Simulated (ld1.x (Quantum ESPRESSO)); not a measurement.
# Pseudopotential generation for Tb: TM, LDA (PW92)

Aim: build the potential from the settings below, then test how well it stands in for the atom: other configurations, scattering, ghost states and the plane-wave cutoff that it needs.

Method: ld1.x (Quantum ESPRESSO) 7.5, LDA (PW92), scalar-relativistic.

15 further runs of the same task are left out: 10 that didn't finish, 5 set aside as unsound or not needed.

## 1. The atom and the settings

The settings as typed:

| Item | Value |
| --- | --- |
| element | terbium (Tb, Z = 65) |
| type | norm-conserving Troullier–Martins (Kleinman–Bylander form) |
| frozen core | [Kr] |
| valence charge | 29 |
| reference configuration | 4d10 4f8 5s2 5p6 5d0 6s0 6p0 (charge +3) |
| partial waves | 5s (bound): rc 1.45 bohr; 5p (bound): rc 2.65 bohr; 4d (bound): rc 0.65 bohr; 4f (bound): rc 1.15 bohr |
| local potential | all-electron potential smoothed inside 2.15 bohr (lloc = -1) |
| core correction | Bessel-smoothed model core, default radius (core density twice the valence density) |

## 2. The generation run

Input file Tb.in:

```
 &input
   title='Tb', zed=65., rel=1, dft='PW', iswitch=3,
   config='[Xe] 4f8 5d0 6s0 6p0',
   nld=4, rlderiv=2.90, eminld=-15.0, emaxld=5.0, deld=0.04
 /
 &inputp
   pseudotype=2, tm=.true., lloc=-1, rcloc=2.15,
   nlcc=.true., new_core_ps=.true.,
   file_pseudopw='Tb.UPF', file_wfcaegen='ae.wfc', file_wfcncgen='nc.wfc', file_beta='beta', file_chi='chi'
 /
4
5S  1  0   2.00   0.00  1.45  1.45  0.0
5P  2  1   6.00   0.00  2.65  2.65  0.0
4D  3  2  10.00   0.00  0.65  0.65  0.0
4F  4  3   8.00   0.00  1.15  1.15  0.0
 &test
   configts(1)='4d10 4f8 5s2 5p6 5d0 6s0 6p0'
 /
```

Started as:

```console
$ ld1.x < Tb.in > Tb.out
```

The output, Tb.out (without the banner and most projector matrices):

```text
     Program LD1 v.7.5
     --------------------------- All-electron run ----------------------------

     Tb
     scalar relativistic calculation

     atomic number is 65.00
     dft =PW   lsd =0 sic =0 latt =0  beta=0.20 tr2=1.0E-14
     Exchange-correlation= PW
                           (   1   4   0   0   0   0   0)
     mesh =1263 r(mesh) =  99.54529 a.u. xmin = -7.00 dx = 0.01250
     1 Ry =  13.60569312 eV, c = 137.03599908

     n l     nl                  e(Ry)          e(Ha)          e(eV)
     1 0     1S 1( 2.00)     -3810.6000     -1905.3000    -51845.8540
     2 0     2S 1( 2.00)      -633.7535      -316.8768     -8622.6560
     2 1     2P 1( 6.00)      -563.6370      -281.8185     -7668.6727
     3 0     3S 1( 2.00)      -142.4273       -71.2137     -1937.8228
     3 1     3P 1( 6.00)      -120.8061       -60.4030     -1643.6504
     4 0     4S 1( 2.00)       -30.0926       -15.0463      -409.4308
     4 1     4P 1( 6.00)       -22.9610       -11.4805      -312.4010
     3 2     3D 1(10.00)       -92.5753       -46.2876     -1259.5508
     5 0     5S 1( 2.00)        -5.6415        -2.8208       -76.7569
     5 1     5P 1( 6.00)        -3.8940        -1.9470       -52.9806
     4 2     4D 1(10.00)       -13.1698        -6.5849      -179.1836
     4 3     4F 1( 8.00)        -2.5404        -1.2702       -34.5644
     5 2     5D 1( 0.00)        -1.8361        -0.9181       -24.9814
     6 0     6S 1( 0.00)        -1.6761        -0.8380       -22.8043
     6 1     6P 1( 0.00)        -1.2591        -0.6295       -17.1305

     final scf error:  8.2E-15 reached in  37 iterations

     Etot =  -23399.217683 Ry,  -11699.608842 Ha, -318362.575114 eV

     Ekin =   25181.167018 Ry,   12590.583509 Ha,  342607.230932 eV
     Encl =  -57056.427866 Ry,  -28528.213933 Ha, -776292.248234 eV
     Eh   =    8970.244975 Ry,    4485.122488 Ha,  122046.400370 eV
     Exc  =    -494.201811 Ry,    -247.100906 Ha,   -6723.958182 eV

     normalization and overlap integrals

     s(1S/1S) =  1.000000  <r> =   0.0215  <r2> =    0.0006  r(max) =   0.0136
     s(2S/2S) =  1.000000  <r> =   0.0916  <r2> =    0.0099  r(max) =   0.0772
     s(2P/2P) =  1.000000  <r> =   0.0809  <r2> =    0.0080  r(max) =   0.0632
     s(3S/3S) =  1.000000  <r> =   0.2396  <r2> =    0.0656  r(max) =   0.2205
     s(3P/3P) =  1.000000  <r> =   0.2383  <r2> =    0.0658  r(max) =   0.2150
     s(4S/4S) =  1.000000  <r> =   0.5412  <r2> =    0.3307  r(max) =   0.5031
     s(4P/4P) =  1.000000  <r> =   0.5731  <r2> =    0.3737  r(max) =   0.5289
     s(3D/3D) =  1.000000  <r> =   0.2166  <r2> =    0.0551  r(max) =   0.1761
     s(5S/5S) =  1.000000  <r> =   1.2972  <r2> =    1.8899  r(max) =   1.1625
     s(5P/5P) =  1.000000  <r> =   1.5025  <r2> =    2.5510  r(max) =   1.3173
     s(4D/4D) =  1.000000  <r> =   0.6218  <r2> =    0.4488  r(max) =   0.5491
     s(4F/4F) =  1.000000  <r> =   0.8268  <r2> =    0.8846  r(max) =   0.5491
     s(5D/5D) =  1.000000  <r> =   2.1234  <r2> =    5.1709  r(max) =   1.7782
     s(6S/6S) =  1.000000  <r> =   3.0316  <r2> =   10.2383  r(max) =   2.7888
     s(6P/6P) =  1.000000  <r> =   3.6021  <r2> =   14.5035  r(max) =   3.3222

     ------------------------ End of All-electron run ------------------------

     --------------------- Generating NC pseudopotential ---------------------

      Generating local potential from pseudized AE potential:
      Matching radius rcloc =   2.1500

      Local pseudo, rcloc= 2.172 Estimated cut-off energy=     4.89 Ry

      Computing core charge for nlcc:

       r > 0.36 : true rho core
      Core charge pseudized with two Bessel functions
      Integrated core pseudo-charge :  24.59

      Wfc   5S  rcut= 1.456  Using Troullier-Martins method

      Wfc   5P  rcut= 2.653  Using Troullier-Martins method

      Wfc   4D  rcut= 0.654  Using Troullier-Martins method

      Wfc   4F  rcut= 1.163  Using Troullier-Martins method

     ------------------- End of pseudopotential generation -------------------

     [... the all-electron block is printed once more ...]


     Computing logarithmic derivative in   2.91358

       Warning: n=2, l=0 expected 1 nodes, found 2
       Setting wfc to zero for this iteration
       (This warning will only be printed once per wavefunction)

     Computing logarithmic derivative in   2.91358
     Computing the partial wave expansion
     R is outside the sphere for l=    0 j= 0.00
     R is outside the sphere for l=    1 j= 0.00
     R is outside the sphere for l=    2 j= 0.00
     R is outside the sphere for l=    3 j= 0.00

     ---------------------- Testing the pseudopotential ----------------------

     Tb
     scalar relativistic calculation

     atomic number is 65.00   valence charge is 29.00
     dft =PW   lsd =0 sic =0 latt =0  beta=0.20 tr2=1.0E-14
     mesh =1263 r(mesh) =  99.54529 xmin = -7.00 dx = 0.01250

     n l     nl             e AE (Ry)        e PS (Ry)    De AE-PS (Ry)
     3 2     4D   1(10.00)      -13.16975      -13.17008        0.00033
     4 3     4F   1( 8.00)       -2.54044       -2.54042       -0.00001
     1 0     5S   1( 2.00)       -5.64153       -5.64156        0.00003
     2 1     5P   1( 6.00)       -3.89400       -3.89400       -0.00000
     4 2     5D   1( 0.00)       -1.83610       -1.49700       -0.33910  !
     2 0     6S   1( 0.00)       -1.67608       -1.67608        0.00000
     3 1     6P   1( 0.00)       -1.25907       -1.20204       -0.05703  !

     eps = 8.0E-15  iter =  7

     Etot =  -23399.217683 Ry,  -11699.608842 Ha, -318362.575114 eV
     Etotps =  -987.199160 Ry,    -493.599580 Ha,  -13431.528820 eV

     Ekin =     574.823520 Ry,     287.411760 Ha,    7820.872418 eV
     Encl =   -1478.570836 Ry,    -739.285418 Ha,  -20116.981062 eV
     Ehrt =     665.866544 Ry,     332.933272 Ha,    9059.575860 eV
     Ecxc =    -221.630545 Ry,    -110.815272 Ha,   -3015.437180 eV
     (Ecc =    -146.348365 Ry,     -73.174182 Ha,   -1991.170941 eV)
     Epseu=    -527.687843 Ry,    -263.843921 Ha,   -7179.558856 eV

     ---------------------- End of pseudopotential test ----------------------
```

It took 8.2 s on 1 thread of Neoverse-V1, shared host. This counts the later configuration tests of the new file too.

All-electron and pseudo partial waves u(r) = r·R(r), from the program's wave files:

| r (bohr) | 4f AE | 4f PS | 5s AE | 5s PS |
| --- | --- | --- | --- | --- |
| 0.132 | 0.1714 | 0.0240 | 0.2289 | 0.0550 |
| 0.265 | 0.6579 | 0.2809 | 0.0333 | 0.1207 |
| 0.398 | 0.9979 | 0.8162 | -0.5384 | 0.2083 |
| 0.530 | 1.1039 | 1.2015 | -0.3965 | 0.3288 |
| 0.663 | 1.0684 | 1.2137 | 0.0885 | 0.4912 |
| 0.795 | 0.9720 | 1.0396 | 0.5489 | 0.6834 |
| 0.928 | 0.8565 | 0.8689 | 0.8597 | 0.8713 |
| 1.060 | 0.7432 | 0.7435 | 1.0104 | 0.9997 |
| 1.193 | 0.6386 | 0.6386 | 1.0413 | 1.0375 |
| 1.325 | 0.5468 | 0.5468 | 0.9937 | 0.9935 |
| 1.458 | 0.4664 | 0.4664 | 0.9019 | 0.9019 |
| 1.590 | 0.3978 | 0.3978 | 0.7915 | 0.7915 |
| 1.723 | 0.3387 | 0.3387 | 0.6766 | 0.6766 |
| 1.855 | 0.2885 | 0.2885 | 0.5681 | 0.5681 |
| 1.988 | 0.2454 | 0.2454 | 0.4692 | 0.4692 |
| 2.120 | 0.2088 | 0.2088 | 0.3834 | 0.3834 |
| 2.252 | 0.1776 | 0.1776 | 0.3103 | 0.3103 |
| 2.385 | 0.1508 | 0.1508 | 0.2486 | 0.2486 |
| 2.518 | 0.1279 | 0.1279 | 0.1977 | 0.1977 |
| 2.650 | 0.1085 | 0.1085 | 0.1565 | 0.1565 |
| 2.782 | 0.0920 | 0.0920 | 0.1233 | 0.1233 |
| 2.915 | 0.0779 | 0.0779 | 0.0965 | 0.0965 |
| 3.048 | 0.0658 | 0.0658 | 0.0752 | 0.0752 |
| 3.180 | 0.0557 | 0.0557 | 0.0585 | 0.0585 |
| 3.312 | 0.0470 | 0.0470 | 0.0453 | 0.0453 |
| 3.445 | 0.0396 | 0.0396 | 0.0350 | 0.0350 |

[end of part 1 of 2]
